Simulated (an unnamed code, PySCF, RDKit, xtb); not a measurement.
# CH7GeNSi: a search for the lowest isomer, part 2 of 2

Given the formula CH7GeNSi and nothing else, which arrangement of the atoms is the most stable in the gas at 298.15 K, and what are its properties?

xtb, the unnamed code and PySCF; isolated molecules.

## Step 12: The ranking

Energies in kcal/mol from c963a; G adds the thermal terms to the CCSD(T)/def2-SVP + MP2/def2-TZVPP - MP2/def2-SVP energy. The columns left of the relaxed level are at the tight-binding geometries.

```csv
label,SMILES,spin,GFN2-xTB,HF/STO-3G,r2SCAN-D4/def2-SVP,PBE0-D3(BJ)/pcseg-1,HF/def2-SVP,MP2/def2-SVP,CCSD(T)/def2-SVP + MP2/def2-TZVPP - MP2/def2-SVP,G,share at equilibrium,T1
c963a,[CH3][Ge][NH][SiH3] ‡,singlet,0.0,0.0,0.0,0.0,0.0,0.0,0.0,0.0,100.0 %,0.014
c062a,[CH2]1[SiH2][NH2][GeH]1 ‡,singlet,24.8,13.7,4.0,1.9,9.3,5.7,5.8,7.8,< 0.1 %,0.011
c998a,[CH3][SiH2][Ge][NH2] ‡,singlet,24.7,7.0,5.9,2.8,10.8,9.7,9.2,10.1,< 0.1 %,0.016
```

‡ marks the bonded skeleton alone, with all bonds drawn single: no Lewis structure was assigned that passes a check against the bond lengths.

Lowest found: c963a, `[CH3][Ge][NH][SiH3]` ‡, a singlet of point group Cs. Bond lengths: C1–Ge2 2.006 Å, Ge2–N3 1.864 Å, N3–Si4 1.751 Å, C1–H5 1.096 Å, C1–H6 1.100 Å, C1–H7 1.100 Å, N3–H8 1.017 Å, Si4–H9 1.493 Å, Si4–H10 1.493 Å, Si4–H11 1.493 Å. Some angles: C1–Ge2–N3 96.5°, Ge2–N3–Si4 131.8°, Ge2–C1–H5 110.5°, Ge2–C1–H6 111.2°, Ge2–C1–H7 111.1°, Ge2–N3–H8 113.4°, Si4–N3–H8 114.8°, N3–Si4–H9 111.7°, N3–Si4–H10 108.1°, N3–Si4–H11 111.7°.

```xyz
11

C     0.2045   -0.0225    0.5222
Ge    0.8780    0.9550    2.1395
N     1.5748   -0.5376    3.0118
Si    1.6255   -2.2309    2.5674
H    -0.2740    0.6743   -0.1762
H    -0.5333   -0.7895    0.8005
H     1.0270   -0.5265   -0.0067
H     2.0022   -0.3195    3.9081
H     0.2552   -2.7946    2.3834
H     2.3119   -2.9783    3.6624
H     2.3747   -2.4454    1.2938
```

‡ marks the bonded skeleton alone, with all bonds drawn single: no Lewis structure was assigned that passes a check against the bond lengths.

## Step 13: Density, orbitals and dipole (PBE0/def2-TZVPD)

The input, input.yaml:

```yaml
crystal:
  periodic: [false, false, false]
  atoms:
    - {symbol: C, position_ang: [0.204470, -0.022528, 0.522159]}
    - {symbol: Ge, position_ang: [0.877956, 0.955006, 2.139508]}
    - {symbol: "N", position_ang: [1.574784, -0.537632, 3.011827]}
    - {symbol: Si, position_ang: [1.625507, -2.230888, 2.567395]}
    - {symbol: H, position_ang: [-0.274038, 0.674283, -0.176232]}
    - {symbol: H, position_ang: [-0.533310, -0.789504, 0.800482]}
    - {symbol: H, position_ang: [1.027007, -0.526478, -0.006694]}
    - {symbol: H, position_ang: [2.002218, -0.319499, 3.908121]}
    - {symbol: H, position_ang: [0.255220, -2.794582, 2.383395]}
    - {symbol: H, position_ang: [2.311900, -2.978343, 3.662435]}
    - {symbol: H, position_ang: [2.374685, -2.445361, 1.293776]}
basis:
  gaussian:
    orbitals: def2-TZVPD
hamiltonian:
  xc: {name: PBE0}
output: {forces: true, orbitals: {seedname: orbitals}}
```

The run is started by

```console
$ dft run input.yaml --threads 2 --pin off --max-ram 4350MiB --events-out events.jsonl --progress --plain --runs-dir runs
```

Log (excerpt; [...] marks lines left out):

```text
Warning: RAYON_NUM_THREADS=2 ignored (pool sized by the plan → 2); use --threads N
Functional definition: PBE0
  name "PBE0"
[...]
1432 factors; their error is unknown
[...]
mean field -67025.18962110 eV, -2463.1302872700 hartree, gradient 2.1e-5 eV, S^2 0.000000; 0 other end points of the search recorded, 0 dependent functions left out
[...]
reference -67025.18966097 eV, -2463.1302887353 hartree; 33, 33 occupied and 201, 201 virtual orbitals, 1432 factors
[...]
Atom 6 at     1.027007    -0.526478    -0.006694 Å, force    -0.110205     0.069824     0.092085 eV/Å
Atom 7 at     2.002218    -0.319499     3.908121 Å, force    -0.106659    -0.050002    -0.221412 eV/Å
Atom 8 at     0.255220    -2.794582     2.383395 Å, force     0.091776     0.044152     0.013476 eV/Å
Atom 9 at     2.311900    -2.978343     3.662435 Å, force    -0.046629     0.040470    -0.077141 eV/Å
Atom 10 at     2.374685    -2.445361     1.293776 Å, force    -0.051405     0.020731     0.086280 eV/Å
Dipole moment:     0.017985    -0.012233     0.030654 e Å
```

Run time: 11 s. Hardware: 2 threads of Arm Neoverse V1, shared host; peak memory 0.72 GiB.

## Step 14: Frequencies after a tight-binding relaxation (GFN2-xTB)

The input, start.xyz:

```xyz
11
c963a
C      0.204470    -0.022528     0.522159
Ge     0.877956     0.955006     2.139508
N      1.574784    -0.537632     3.011827
Si     1.625507    -2.230888     2.567395
H     -0.274038     0.674283    -0.176232
H     -0.533310    -0.789504     0.800482
H      1.027007    -0.526478    -0.006694
H      2.002218    -0.319499     3.908121
H      0.255220    -2.794582     2.383395
H      2.311900    -2.978343     3.662435
H      2.374685    -2.445361     1.293776
```

The run is started by

```console
$ xtb start.xyz --gfn 2 --ohess tight
```

Log (excerpt; [...] marks lines left out):

```text
[...]
         ::                     SUMMARY                     ::
         :::::::::::::::::::::::::::::::::::::::::::::::::::::
         :: total energy             -12.324681859352 Eh    ::
         :: gradient norm              0.000131393058 Eh/a0 ::
         :: HOMO-LUMO gap              3.318410092029 eV    ::
         ::.................................................::
         :: SCC energy               -12.445776390651 Eh    ::
         :: -> isotropic ES            0.018567089614 Eh    ::
         :: -> anisotropic ES          0.004465130198 Eh    ::
         :: -> anisotropic XC          0.004487874196 Eh    ::
         :: -> dispersion             -0.007561569878 Eh    ::
         :: repulsion energy           0.121094531299 Eh    ::
         :: add. restraining           0.000000000000 Eh    ::
         :: total charge              -0.000000000000 e     ::
         :::::::::::::::::::::::::::::::::::::::::::::::::::::
[...]
          | TOTAL ENERGY              -12.324681859352 Eh   |
          | TOTAL ENTHALPY            -12.242279722514 Eh   |
          | TOTAL FREE ENERGY         -12.283720113738 Eh   |
          | GRADIENT NORM               0.000131377670 Eh/α |
[...]
```

## Step 15: Electronic excitations (TD-CAM-B3LYP/def2-SVPD)

An in-house driver calls PySCF's response routines at TD-CAM-B3LYP/def2-SVPD; it has no typed input.

Log:

```text
coarse grid: 41432 points
cycle   1  E = -2463.1785923036  dE = -6.975e-01  |g| = 5.614e-01  |ddm| = 3.838e+00
cycle   2  E = -2463.1428942127  dE =  3.570e-02  |g| = 7.023e-01  |ddm| = 1.155e+00
cycle   3  E = -2463.2381738236  dE = -9.528e-02  |g| = 8.671e-02  |ddm| = 6.215e-01
cycle   4  E = -2463.2398314242  dE = -1.658e-03  |g| = 3.218e-02  |ddm| = 1.154e-01
cycle   5  E = -2463.2400641518  dE = -2.327e-04  |g| = 4.161e-03  |ddm| = 4.396e-02
cycle   6  E = -2463.2400705057  dE = -6.354e-06  |g| = 8.695e-04  |ddm| = 1.174e-02
final grid: 84768 points
cycle   7  E = -2463.2400379492  dE = -3.041e-07  |g| = 5.856e-04  |ddm| = 4.697e-03
cycle   8  E = -2463.2400379808  dE = -3.166e-08  |g| = 5.500e-04  |ddm| = 1.940e-03
cycle   9  E = -2463.2400380592  dE = -7.838e-08  |g| = 9.153e-05  |ddm| = 6.514e-04
cycle  10  E = -2463.2400380615  dE = -2.254e-09  |g| = 3.277e-05  |ddm| = 1.633e-04
cycle  11  E = -2463.2400380619  dE = -4.102e-10  |g| = 1.911e-05  |ddm| = 1.282e-04
converged SCF energy = -2463.2400380619

Static polarisability (au): isotropic 82.501, principal 66.216 84.176 97.110

Singlet excitations
state   eV       nm        f      main configurations
  1   3.4408    360.3   0.02656   H->L 0.98
  2   5.4498    227.5   0.08001   H-1->L 0.90
  3   5.9974    206.7   0.16129   H->L+1 0.73, H->L+2 0.16
  4   6.0960    203.4   0.01569   H-2->L 0.84, H-3->L 0.13
  5   6.2625    198.0   0.07084   H->L+2 0.67, H->L+1 0.17, H->L+3 0.13
  6   6.7479    183.7   0.01673   H-1->L+1 0.92
  7   6.7585    183.4   0.32238   H->L+4 0.67, H->L+3 0.20
  8   7.2622    170.7   0.11786   H->L+5 0.40, H->L+3 0.33, H->L+4 0.20

Triplet excitations (Tamm-Dancoff, eV): 2.3213 4.3433 5.0940
```

The roots found:

```csv
excited state,energy (eV),strength
1,3.441,0.0266
2,5.450,0.0800
3,5.997,0.1613
4,6.096,0.0157
5,6.263,0.0708
6,6.748,0.0167
7,6.758,0.3224
8,7.262,0.1179
```

## Step 16: NMR shieldings (GIAO PBE0/pcSseg-1)

An in-house driver calls PySCF's response routines at GIAO PBE0/pcSseg-1; it has no typed input.

Log:

```text
coarse grid: 41432 points
cycle   1  E = -2462.7434604043  dE = -7.256e-01  |g| = 9.398e-01  |ddm| = 2.989e+00
cycle   2  E = -2462.5798328998  dE =  1.636e-01  |g| = 1.214e+00  |ddm| = 1.264e+00
cycle   3  E = -2462.8181948406  dE = -2.384e-01  |g| = 2.860e-01  |ddm| = 9.826e-01
cycle   4  E = -2462.8367769076  dE = -1.858e-02  |g| = 7.280e-02  |ddm| = 2.571e-01
cycle   5  E = -2462.8377273421  dE = -9.504e-04  |g| = 1.594e-02  |ddm| = 7.485e-02
cycle   6  E = -2462.8377948818  dE = -6.754e-05  |g| = 3.480e-03  |ddm| = 1.795e-02
cycle   7  E = -2462.8377969163  dE = -2.034e-06  |g| = 1.039e-03  |ddm| = 3.653e-03
final grid: 84768 points
cycle   8  E = -2462.8377952944  dE =  2.107e-08  |g| = 1.188e-03  |ddm| = 2.539e-03
cycle   9  E = -2462.8377951056  dE =  1.888e-07  |g| = 1.548e-03  |ddm| = 2.357e-03
cycle  10  E = -2462.8377955809  dE = -4.752e-07  |g| = 2.392e-04  |ddm| = 1.296e-03
cycle  11  E = -2462.8377955930  dE = -1.218e-08  |g| = 3.536e-05  |ddm| = 1.909e-04
cycle  12  E = -2462.8377955934  dE = -3.188e-10  |g| = 5.700e-06  |ddm| = 3.792e-05
converged SCF energy = -2462.8377955934

GIAO shielding tensors (ppm)
atom      isotropic    diamagn.    paramagn.     s11        s22        s33       span
  0 C      159.224     255.129     -95.905    118.374    170.840    188.460     70.086
  1 Ge     438.908    2754.413   -2315.505   -943.587    965.569   1294.742   2238.329
  2 N      102.342     324.309    -221.967   -105.025    173.104    238.946    343.971
  3 Si     417.652     878.007    -460.355    382.525    402.794    467.636     85.111
  4 H       29.608      32.288      -2.680     26.726     28.232     33.864      7.138
  5 H       30.581      33.134      -2.554     25.987     29.814     35.940      9.953
  6 H       30.595      33.224      -2.629     26.004     29.821     35.961      9.957
  7 H       25.442      28.548      -3.106     21.869     24.487     29.971      8.102
  8 H       26.412      28.883      -2.471     23.176     24.969     31.091      7.915
  9 H       26.509      26.658      -0.149     23.267     24.964     31.297      8.030
 10 H       26.415      28.931      -2.516     23.178     24.963     31.104      7.926
```

Isotropic shieldings (absolute, not shifts):

```csv
atoms,shielding (ppm)
C1,159.2
Ge2,438.9
N3,102.3
Si4,417.7
H5,29.61
H6,30.58
H7,30.60
H8,25.44
H9,26.41
H10,26.51
H11,26.41
```

## Step 17: The cation at the same geometry (PBE0/def2-TZVPD)

Changes to input.yaml since step 13:

```diff
@@ -15,6 +15,5 @@
 basis:
-  gaussian:
-    orbitals: def2-TZVPD
-hamiltonian:
-  xc: {name: PBE0}
-output: {forces: true, orbitals: {seedname: orbitals}}
+  gaussian: {orbitals: def2-TZVPD}
+total_charge: 1
+magnetization: {spin_polarized: true, initial_magnetization: 1}
+hamiltonian: {xc: {name: PBE0}}
```

The run is started by

```console
$ dft run input.yaml --threads 2 --pin off --max-ram 4350MiB --events-out events.jsonl --progress --plain --runs-dir runs
```

Log (excerpt; [...] marks lines left out):

```text
Warning: RAYON_NUM_THREADS=2 ignored (pool sized by the plan → 2); use --threads N
[... 2 set-up lines as earlier in the session ...]
[...]
1432 factors; their error is unknown
[...]
mean field -67016.76124648 eV, -2462.8205502159 hartree, gradient 2.4e-5 eV, S^2 0.758216; 2 other end points of the search recorded, 0 dependent functions left out
reference -67016.76128184 eV, -2462.8205515154 hartree; 33, 32 occupied and 201, 202 virtual orbitals, 1432 factors
Total energy: -67016.76128184 eV, -2462.8205515154 hartree
```

It took 21 s on 2 threads of Arm Neoverse V1, shared host; peak memory 0.9 GiB.

Difference from the parent: 8.43 eV.

## Step 18: The anion at the same geometry (PBE0/def2-TZVPD)

Changes to input.yaml since step 17:

```diff
@@ -16,4 +16,5 @@
   gaussian: {orbitals: def2-TZVPD}
-total_charge: 1
+total_charge: -1
 magnetization: {spin_polarized: true, initial_magnetization: 1}
 hamiltonian: {xc: {name: PBE0}}
+scf: {lower_state_search: "off"}
```

The run is started by

```console
$ dft run input.yaml --threads 2 --pin off --max-ram 4350MiB --events-out events.jsonl --progress --plain --runs-dir runs
```

Log (excerpt; [...] marks lines left out):

```text
Warning: RAYON_NUM_THREADS=2 ignored (pool sized by the plan → 2); use --threads N
[... 2 set-up lines as earlier in the session ...]
[...]
1432 factors; their error is unknown
[...]
mean field -67025.30879925 eV, -2463.1346669865 hartree, gradient 1.0e-5 eV, S^2 0.756241; 0 other end points of the search recorded, 0 dependent functions left out
reference -67025.30884423 eV, -2463.1346686395 hartree; 34, 33 occupied and 200, 201 virtual orbitals, 1432 factors
Total energy: -67025.30884423 eV, -2463.1346686395 hartree
Checks for a lower state left out: stability, starts, cluster_reference, orbital_swaps, neighbouring_geometries, increment
```

It took 9.6 s on 2 threads of Arm Neoverse V1, shared host; peak memory 0.8 GiB.

Parent less the species with the added electron: 0.12 eV.

## Step 19: The triplet at the same geometry (PBE0/def2-TZVPD)

Changes to input.yaml since step 18:

```diff
@@ -15,6 +15,8 @@
 basis:
-  gaussian: {orbitals: def2-TZVPD}
-total_charge: -1
-magnetization: {spin_polarized: true, initial_magnetization: 1}
-hamiltonian: {xc: {name: PBE0}}
-scf: {lower_state_search: "off"}
+  gaussian:
+    orbitals: def2-TZVPD
+magnetization:
+  spin_polarized: true
+  initial_magnetization: 2
+hamiltonian:
+  xc: pbe0
```

The run is started by

```console
$ dft run input.yaml --threads 2 --pin off --max-ram 4350MiB --events-out events.jsonl --progress --plain --runs-dir runs
```

Log (excerpt; [...] marks lines left out):

```text
Warning: RAYON_NUM_THREADS=2 ignored (pool sized by the plan → 2); use --threads N
[... 2 set-up lines as earlier in the session ...]
[...]
1432 factors; their error is unknown
[...]
mean field -67022.88336336 eV, -2463.0455338616 hartree, gradient 5.0e-5 eV, S^2 2.003264; 0 other end points of the search recorded, 0 dependent functions left out
reference -67022.88340259 eV, -2463.0455353031 hartree; 34, 32 occupied and 200, 202 virtual orbitals, 1432 factors
Total energy: -67022.88340259 eV, -2463.0455353031 hartree
```

Wall time 15 s (2 threads of Arm Neoverse V1, shared host); peak memory 0.9 GiB.

It lies 2.31 eV above the singlet.

## Step 20: Summary of results

This closing draws on all 2 parts.

| quantity | value |
| --- | --- |
| lowest structure found | [CH3][Ge][NH][SiH3] ‡, singlet, Cs |
| next finalist | [CH2]1[SiH2][NH2][GeH]1 ‡, singlet, 7.8 kcal/mol higher in G |
| share at equilibrium, among the finalists | 100.0 % |
| funnel | 102 starts, 84 minima at GFN2-xTB, 16 screening runs, 6 relaxed, 3 ranked |
| harmonic wavenumbers, lowest and highest (PBE0-D3(BJ)/pcseg-1) | 71 and 3594 cm⁻¹ |
| rotational constants, same geometry | 0.2297, 0.06406, 0.05147 cm⁻¹ |
| dipole moment (PBE0/def2-TZVPD) | 0.18 D |
| HOMO energy (PBE0/def2-TZVPD) | -6.46 eV |
| LUMO energy (PBE0/def2-TZVPD) | -1.80 eV |
| HOMO–LUMO gap (PBE0/def2-TZVPD) | 4.66 eV |
| lowest excitation (TD-CAM-B3LYP/def2-SVPD) | 3.44 eV (f = 0.027) |
| strongest of the states computed, same level | 6.76 eV (f = 0.322) |
| lowest triplet excitation, same level, Tamm-Dancoff | 2.32 eV |
| vertical ionisation energy | 8.43 eV |
| vertical electron affinity | 0.12 eV |
| vertical triplet less singlet | +2.31 eV |

**Reading.** The search ends on `[CH3][Ge][NH][SiH3]` ‡. Among the finalists first place is clear (7.8 kcal/mol); structures outside the list aren't covered. GFN2-xTB, HF/STO-3G, r2SCAN-D4/def2-SVP, PBE0-D3(BJ)/pcseg-1, HF/def2-SVP and MP2/def2-SVP already put its bonding pattern lowest among the structures in one piece. The search is not exhaustive (a finite list of starts, one conformer a finalist), so a lower isomer can't be ruled out. Patterns outside the rules of the enumeration were met only by chance.

‡ marks the bonded skeleton alone, with all bonds drawn single: no Lewis structure was assigned that passes a check against the bond lengths.
